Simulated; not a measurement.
# KI: stress in a strained cell

Aim: deform KI (xy engineering shear strain of -2 %) and compute stress, forces and field gradients with LAPW, PAW and all-electron datasets made for the crystal.

Program: an electronic-structure code. Level of theory: DFT PBE, scalar-relativistic. These are calculated values, not measurements.

2 further runs of the same task are left out: 1 that didn't finish, 1 set aside as unsound or not needed.

## 1. Starting point

It takes space group Fm-3m (No. 225, cubic). Conventional cell: a = 7.180 Å, b = 7.180 Å, c = 7.180 Å, α = 90.00°, β = 90.00°, γ = 90.00°. K (site symmetry m-3m) is surrounded by 6 I at 3.59 Å. I (site symmetry m-3m) has 6 K at 3.59 Å as nearest neighbours.

As a file:

```cif
data_structure
_symmetry_space_group_name_H-M 'Fm-3m'
_symmetry_Int_Tables_number 225
_cell_length_a 7.1801
_cell_length_b 7.1801
_cell_length_c 7.1801
_cell_angle_alpha 90.000
_cell_angle_beta 90.000
_cell_angle_gamma 90.000
_cell_volume 370.16
loop_
_atom_site_label
_atom_site_type_symbol
_atom_site_symmetry_multiplicity
_atom_site_Wyckoff_symbol
_atom_site_fract_x
_atom_site_fract_y
_atom_site_fract_z
_atom_site_occupancy
K1 K 4 a 0.00000 0.00000 0.00000 1
I1 I 4 b 0.50000 0.00000 0.00000 1
```

The file gives the conventional cell by its symmetry; the runs use the cell typed in the input.

Atoms are numbered in the order of the input: K1, I2.

## 2. The deformed structure

Space group Fm-3m before, Immm after.

## 3. LAPW, all electrons

File input.yaml:

```yaml
crystal:
  lattice:
    - [-0.0359002849, 3.5900284935, 3.5900284935]
    - [3.5900284935, -0.0359002849, 3.5900284935]
    - [3.5541282086, 3.5541282086, 0.0]
  atoms:
    - { symbol: K, position: [0.0, 0.0, 0.0] }
    - { symbol: I, position: [0.5, 0.5, 0.5] }
kpoints:
  mp_grid: { grid: [10, 10, 10] }
scf:
  occupations: { method: fermi_dirac, width: 0.03 }
hamiltonian:
  xc: pbe
  pseudopotentials: { kind: all_electron, lapw: { basis_error: 0.0005 } }
output:
  forces: true
  stress: true
  eigenvalues: true
```

Launch:

```console
dft run input.yaml --threads 1 --pin off --max-ram 2048MiB --backend cpu --events-out ev --progress --plain --runs-dir out
```

The log of the run, cut to the lines that bear on the results:

```text
LAPW: plane waves up to 5.642 Å⁻¹, error target 5.0e-4 eV per atom; small_component_spin mean_spin; K in spheres of 1.763 Å, 9 of its electrons in bands, Dirac shells []; I in spheres of 1.827 Å, 25 of its electrons in bands, Dirac shells []
[...]
Pseudopotentials: kind: all_electron
Pseudopotential: K, LAPW, valence charge 9, Koelling and Harmon's equation, gaussian nucleus
Pseudopotential: I, LAPW, valence charge 25, Koelling and Harmon's equation, gaussian nucleus
Functional definition: PBE
[...]
Crystal: 2 atoms, lattice volume = 92.530 Å³
Basis set: ecut = 121.26597210275702 eV, 283 PW (Γ), exchange–correlation at level 2
Bands: 21, of which v1, the nominal top of the filled ones, is band 17 counted from 1 (16 counted from 0)
Symmetry: 8 space group operations
Space group: Immm (ITA 71), of the structure as read, at distance tolerance 4.5e-5 Å
k-points: 171 of 1000
[...]
SCF iter   1: F=—  HF=-210029.590793 eV  |F-HF|=—  |Δ(HF+E_count)|=         —  Δρ=9.73e-3  dr2=2.71e-1  ethr=7.98e-4  ⟨swp⟩=2.4  Hψ=23075  notcnv=0
[...]
the basis was enlarged: its passes take 466.7 KiB over the memory plan, 1 of 1 planned eigensolver slots
[...]
SCF iter   7: F=-210029.506161 eV  HF=-210029.506161 eV  |F-HF|=8.59e-9  |Δ(HF+E_count)|=   1.37e-7  Δρ=9.37e-7  dr2=1.73e-9  ethr=9.52e-11  ⟨swp⟩=3.0  Hψ=12196  notcnv=0
[...]
SCF converged after 7 iterations
Free energy (F): -210029.506161 eV
[...]
E sigma→0 (E₀):  -210029.506161 eV
Fermi energy:    4.715797 eV
[...]
--- Forces (eV/Å), atoms counted from 1 ---
  atom   1  K      0.00000000     0.00000000    -0.00000000
  atom   2  I      0.00000000     0.00000000     0.00000000
[...]
--- Stress (GPa, compression-positive) ---
        0.011298       0.075238      -0.000000
        0.075238       0.011298      -0.000000
       -0.000000      -0.000000       0.009253
  P = ⅓ Tr σ = 0.0106 GPa (0.106 kbar)
--- Band table (eV; the first three rows and the last of 171) ---
  k-point 0: bands = ["-170.1736", "-117.1658", "-117.1648", "-117.1638", "-39.9615", "-39.9612", "-39.9595", "-39.9583", "-39.9578", "-25.8412", "-9.3246", "-9.3233", "-9.3220", "-7.6919", "2.7194", "2.7427", "2.7682", "6.5993", "9.1934", "9.2647", "9.3349"]
[...]
```

It took 28 s on 1 thread, shared host.

This run gives: pressure 0.01 GPa; gap on the k mesh 3.83 eV.

## 4. PAW with frozen cores

Edit input.yaml of step 3 so:

```diff
@@ -14,3 +14,3 @@
   xc: pbe
-  pseudopotentials: { kind: all_electron, lapw: { basis_error: 0.0005 } }
+  pseudopotentials: { kind: paw }
 output:
@@ -19 +19,2 @@
   eigenvalues: true
+  efg: { contact_densities: true }
```

Launch:

```console
dft run input.yaml --threads 1 --pin off --max-ram 2048MiB --backend cpu --events-out ev --progress --plain --runs-dir out
```

The log of the run, cut to the lines that bear on the results:

```text
I: output.efg is read without spin–orbit coupling, which moves field gradients at and beside such atoms by some per cent and up to a factor of two; PAW files take it under magnetization.noncollinear and magnetization.spin_orbit
[...]
Pseudopotentials: kind: paw
Pseudopotential: K, paw, valence charge 9, recommended cutoff 420 eV (normal)
Pseudopotential: I, paw, valence charge 17, recommended cutoff 420 eV (normal)
[... 1 set-up line as earlier in the session ...]
[...]
Crystal: 2 atoms, lattice volume = 92.530 Å³
Basis set: ecut = 420 eV, 1819 PW (Γ), exchange–correlation on 72×72×72 points (8 copies of the dense FFT grid, shifted against one another)
Bands: 17, of which v1, the nominal top of the filled ones, is band 13 counted from 1 (12 counted from 0)
[... 2 set-up lines as earlier in the session ...]
k-points: 171 of 1000
[...]
  atom   1  K      0.00000000     0.00000000     0.00000000
  atom   2  I      0.00000000     0.00000000     0.00000000
[...]
--- Stress (GPa, compression-positive) ---
        0.010298       0.075260      -0.000000
        0.075260       0.010298      -0.000000
       -0.000000      -0.000000       0.008313
  P = ⅓ Tr σ = 0.0096 GPa (0.096 kbar)
--- PAW observables at the nuclei: V_zz in 10²¹ V/m², potentials from the cell's mean, atoms counted from 1 ---
  atom   1  K  V_zz =    +0.063882   η = 0.9977   by run symmetry: allowed
            electrostatic potential = -2062.466322 V   contact ρ = 34767.042928 e/Å³
  atom   2  I  V_zz =    -0.557974   η = 0.9540   by run symmetry: allowed
            electrostatic potential = -8884.267447 V   contact ρ = 1603912.895781 e/Å³
--- Band table (eV; the first three rows and the last of 171) ---
  k-point 0: bands = ["-40.8036", "-40.8032", "-40.8016", "-40.8003", "-40.7998", "-26.6833", "-10.1669", "-10.1656", "-10.1643", "-8.5328", "1.8765", "1.8999", "1.9254", "5.7570", "8.3508", "8.4220", "8.4923"]
[...]
```

It took 15 s on 1 thread, shared host.

In short: pressure 0.01 GPa; gap on the k mesh 3.83 eV; Vzz K1 0.06 (η = 1.00), I2 -0.56 (η = 0.95) (10²¹ V/m²).

## 5. Datasets made for this crystal

Edit input.yaml of step 4 so:

```diff
@@ -14,3 +14,3 @@
   xc: pbe
-  pseudopotentials: { kind: paw }
+  pseudopotentials: { kind: all_electron, datasets: crystal }
 output:
```

Launch:

```console
dft run input.yaml --threads 1 --pin off --max-ram 2048MiB --backend cpu --events-out ev --progress --plain --runs-dir out
```

The log of the run, cut to the lines that bear on the results:

```text
[...]
I: output.efg is read without spin–orbit coupling, which moves field gradients at and beside such atoms by some per cent and up to a factor of two; PAW files take it under magnetization.noncollinear and magnetization.spin_orbit
[...]
[... 1 set-up line as earlier in the session ...]
Pseudopotential: K, paw, valence charge 9, recommended cutoff 200 eV (normal), Koelling and Harmon's equation, gaussian nucleus
Pseudopotential: I, paw, valence charge 17, recommended cutoff 200 eV (normal), Koelling and Harmon's equation, gaussian nucleus
[... 1 set-up line as earlier in the session ...]
[...]
Crystal: 2 atoms, lattice volume = 92.530 Å³
Basis set: ecut = 200 eV, 593 PW (Γ), exchange–correlation on 48×48×48 points (8 copies of the dense FFT grid, shifted against one another)
Bands: 12, of which v1, the nominal top of the filled ones, is band 8 counted from 1 (7 counted from 0)
[... 1 set-up line as earlier in the session ...]
[...]
--- Forces (eV/Å), atoms counted from 1 ---
  atom   1  K      0.00000000     0.00000000     0.00000000
  atom   2  I      0.00000000     0.00000000     0.00000000
[...]
--- Stress (GPa, compression-positive) ---
        0.011431       0.075242      -0.000000
        0.075242       0.011431      -0.000000
       -0.000000      -0.000000       0.009449
  P = ⅓ Tr σ = 0.0108 GPa (0.108 kbar)
  It holds what live shells' own plane waves past their cutoff add
--- PAW observables at the nuclei: V_zz in 10²¹ V/m², potentials from the cell's mean, atoms counted from 1 ---
  atom   1  K  V_zz =    +0.068829   η = 0.9562   by run symmetry: allowed
            electrostatic potential = -2062.450166 V   contact ρ = 34807.409793 e/Å³
  atom   2  I  V_zz =    -0.556041   η = 0.9686   by run symmetry: allowed
            electrostatic potential = -8884.250428 V   contact ρ = 1603723.305157 e/Å³
--- Band table (eV; the first three rows and the last of 171) ---
  k-point 0: bands = ["-25.8411", "-9.3246", "-9.3232", "-9.3219", "-7.6919", "2.7195", "2.7428", "2.7683", "6.5994", "9.1935"]
[...]
```

It took 21 s on 1 thread, shared host.

This run gives: pressure 0.01 GPa; gap on the k mesh 3.83 eV; Vzz K1 0.07 (η = 0.96), I2 -0.56 (η = 0.97) (10²¹ V/m²).

## 6. Side by side

Stress (GPa, compression positive):

```csv
method,xx,yy,zz,yz,xz,xy
LAPW,0.01,0.01,0.01,0.00,0.00,0.08
PAW,0.01,0.01,0.01,0.00,0.00,0.08
crystal datasets,0.01,0.01,0.01,0.00,0.00,0.08
```

| method | pressure (GPa) | gap on the k mesh (eV) | Vzz K1 (10²¹ V/m²) | Vzz I2 (10²¹ V/m²) | SCF cycles, all passes | time |
| --- | --- | --- | --- | --- | --- | --- |
| LAPW | 0.01 | 3.83 | – | – | 7 | 28 s |
| PAW | 0.01 | 3.83 | 0.06 | -0.56 | 6 | 15 s |
| crystal datasets | 0.01 | 3.83 | 0.07 | -0.56 | 8 | 21 s |

## 7. Outcome

| quantity | value |
| --- | --- |
| pressure | LAPW 0.01, PAW 0.01, crystal datasets 0.01 GPa |
| largest shear or deviatoric stress (LAPW) | 0.08 GPa |

**Reading.** The largest part of the stress beyond the pressure is 0.08 GPa in size, in the xy component; the atoms are carried along and not relaxed. No run of the undeformed cell stands beside it, so the pressure holds what the given cell had before the change. PAW: stress within 0.01 GPa of LAPW. Crystal datasets: stress within 0.01 GPa of LAPW. Spin-orbit coupling is left out, though the cell holds I; in elements this heavy it can shift bands and gaps by tenths of an eV.

These are semilocal Kohn-Sham gaps, which aren't the measured quantity. Such gaps usually fall short of the measured ones; spin-orbit coupling, left out here, narrows gaps with I, so the two errors partly cancel.
